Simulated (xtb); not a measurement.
# GFN2-xTB (ddCOSMO acetone, etemp 500 K) run of doublet [WOF4]+

Aim: a structure relaxation of doublet [WOF4]+. 

The calculation is run with xtb 6.7.1.

1 further run of the same task is left out (set aside as unsound or not needed).

## (1) The molecule

[WOF4]+ has 6 atoms, charge +1, and is taken as a doublet. As SMILES of the parent species, `[O]=[W]([F])([F])([F])[F]`. Geometry: a GFN2-xTB relaxation, a rough one for these elements and not checked as a minimum. That shape belongs to the parent species and isn't relaxed for this state. The run starts from this shape.

Bond lengths: W1–O2 1.672 Å, W1–F3 1.853 Å, W1–F4 1.853 Å, W1–F5 1.853 Å, W1–F6 1.853 Å. Angles: O2–W1–F3 109.6°, O2–W1–F4 109.6°, O2–W1–F5 109.6°, O2–W1–F6 109.6°, F3–W1–F4 83.7°, F3–W1–F5 140.7°, F3–W1–F6 83.5°, F4–W1–F5 83.5°, F4–W1–F6 140.8°, F5–W1–F6 83.4°.

## (2) A geometry optimisation at GFN2-xTB (ddCOSMO acetone, etemp 500 K)

.CHRG reads:

```
1
```

.UHF reads:

```
1
```

xtb.inp reads:

```
$opt
   maxdispl=0.1
$end
```

geo.gen reads:

```
6 C
 W O F
   1  1      0.00093000      0.00033000      0.13602000
   2  2      0.00368000     -0.00651000      1.80754000
   3  3      1.74492000      0.01099000     -0.48967000
   4  3     -0.01381000      1.74831000     -0.47824000
   5  3     -1.74517000     -0.01050000     -0.48325000
   6  3      0.00946000     -1.74262000     -0.49240000
```

Started as:

```bash
xtb geo.gen --cosmo acetone --opt --gfn 2 --etemp 500 -I xtb.inp --molden > xtb.out
```

The program printed:

```text
* xtb version 6.7.1
[...]
      * Solvation model:               COSMO
        Solvent                        acetone
[...]
        Solvent mass                       5.8080E+01 g/mol
[...]
          :  # basis functions                  30          :
[...]
          :  # electrons                        39          :
[...]
          :  Hamiltonian                  GFN2-xTB          :
[...]
          :  net charge                          1          :
          :  unpaired electrons                  1          :
[...]
   *** convergence criteria satisfied after 34 iterations ***
[...]
   *** GEOMETRY OPTIMIZATION CONVERGED AFTER 6 ITERATIONS ***
[...]
   *** convergence criteria satisfied after 3 iterations ***
[...]
         ::                     SUMMARY                     ::
         :::::::::::::::::::::::::::::::::::::::::::::::::::::
         :: total energy             -25.231057447969 Eh    ::
         :: w/o Gsasa/hb/shift       -25.221088541225 Eh    ::
         :: gradient norm              0.000516029071 Eh/a0 ::
         :: HOMO-LUMO gap              6.869661759602 eV    ::
         ::.................................................::
         :: SCC energy               -25.257529025782 Eh    ::
         :: -> isotropic ES           -0.158061010582 Eh    ::
         :: -> anisotropic ES         -0.000173540087 Eh    ::
         :: -> anisotropic XC         -0.000268288824 Eh    ::
         :: -> dispersion             -0.003153048359 Eh    ::
         :: -> Gsolv                  -0.130765373618 Eh    ::
         ::    -> Gelec               -0.120796466874 Eh    ::
         ::    -> Gsasa               -0.009968906744 Eh    ::
         ::    -> Ghb                  0.000000000000 Eh    ::
         ::    -> Gshift               0.000000000000 Eh    ::
[...]
        20        1.5360           -0.5886394             -16.0177 (HOMO)
        21                         -0.3361840              -9.1480 (LUMO)
[...]
     #   Z          covCN         q      C6AA      α(0)
     1  74          3.866     1.970   303.032    38.394
     2   8          0.829    -0.113    16.723     5.482
     3   9          0.759    -0.214    11.385     3.985
     4   9          0.759    -0.214    11.385     3.985
     5   9          0.759    -0.214    11.385     3.985
     6   9          0.759    -0.214    11.385     3.985
[...]
     #   Z sym  total        # sym  WBO       # sym  WBO       # sym  WBO
 ---------------------------------------------------------------------------
     1  74      5.217 --     2      1.452     5      0.941     3      0.941
                             4      0.941     6      0.941
     2   8      1.803 --     1      1.452
     3   9      1.231 --     1      0.941
     4   9      1.231 --     1      0.941
     5   9      1.231 --     1      0.941
     6   9      1.231 --     1      0.941
 ---------------------------------------------------------------------------
[...]
molecular dipole:
                 x           y           z       tot (Debye)
 q only:        0.002      -0.004       0.755
   full:        0.002      -0.004       0.418       1.063
molecular quadrupole (traceless):
[...]
          | TOTAL ENERGY              -25.231057447969 Eh   |
          | GRADIENT NORM               0.000516029071 Eh/α |
          | HOMO-LUMO GAP               6.869661759602 eV   |
           -------------------------------------------------
[...]
```

Standard error:

```text
normal termination of xtb
```

Run time: 0.3 s. Hardware: 1 thread of Arm Neoverse V1, shared host.

The path in brief:

```
step  energy from the first frame kept (eV)
   0                                 0.0000
   1                                -0.0748
   2                                -0.1051
   3                                -0.1090
   4                                -0.1094
   5                                -0.1094
```

After the run. Bond lengths: W1–O2 1.774 Å, W1–F3 1.848 Å, W1–F4 1.848 Å, W1–F5 1.848 Å, W1–F6 1.848 Å. Angles: O2–W1–F3 108.6°, O2–W1–F4 108.5°, O2–W1–F5 108.5°, O2–W1–F6 108.6°, F3–W1–F4 84.1°, F3–W1–F5 142.8°, F3–W1–F6 84.2°, F4–W1–F5 84.2°, F4–W1–F6 142.9°, F5–W1–F6 84.1°.

## (3) Summary of results

Level: GFN2-xTB (ddCOSMO acetone, etemp 500 K).

| quantity | value |
| --- | --- |
| total energy at the end | -25.23106 Eh |
| HOMO energy (partly filled) | -16.02 eV |
| LUMO energy | -9.15 eV |
| dispersion energy | -8.28 kJ/mol |
| solvent term in the energy | -343.3 kJ/mol |
| mean polarisability (D4 model) | 59.8 bohr³ |

What this shows: At the final geometry: Bond lengths: W1–O2 1.774 Å, W1–F3 1.848 Å, W1–F4 1.848 Å, W1–F5 1.848 Å, W1–F6 1.848 Å. Angles: O2–W1–F3 108.6°, O2–W1–F4 108.5°, O2–W1–F5 108.5°, O2–W1–F6 108.6°, F3–W1–F4 84.1°, F3–W1–F5 142.8°, F3–W1–F6 84.2°, F4–W1–F5 84.2°, F4–W1–F6 142.9°, F5–W1–F6 84.1°. The optimisation took 6 steps and changed the energy by -0.109 eV. Mulliken charges run from -0.21 on F3 to +1.97 on W1.
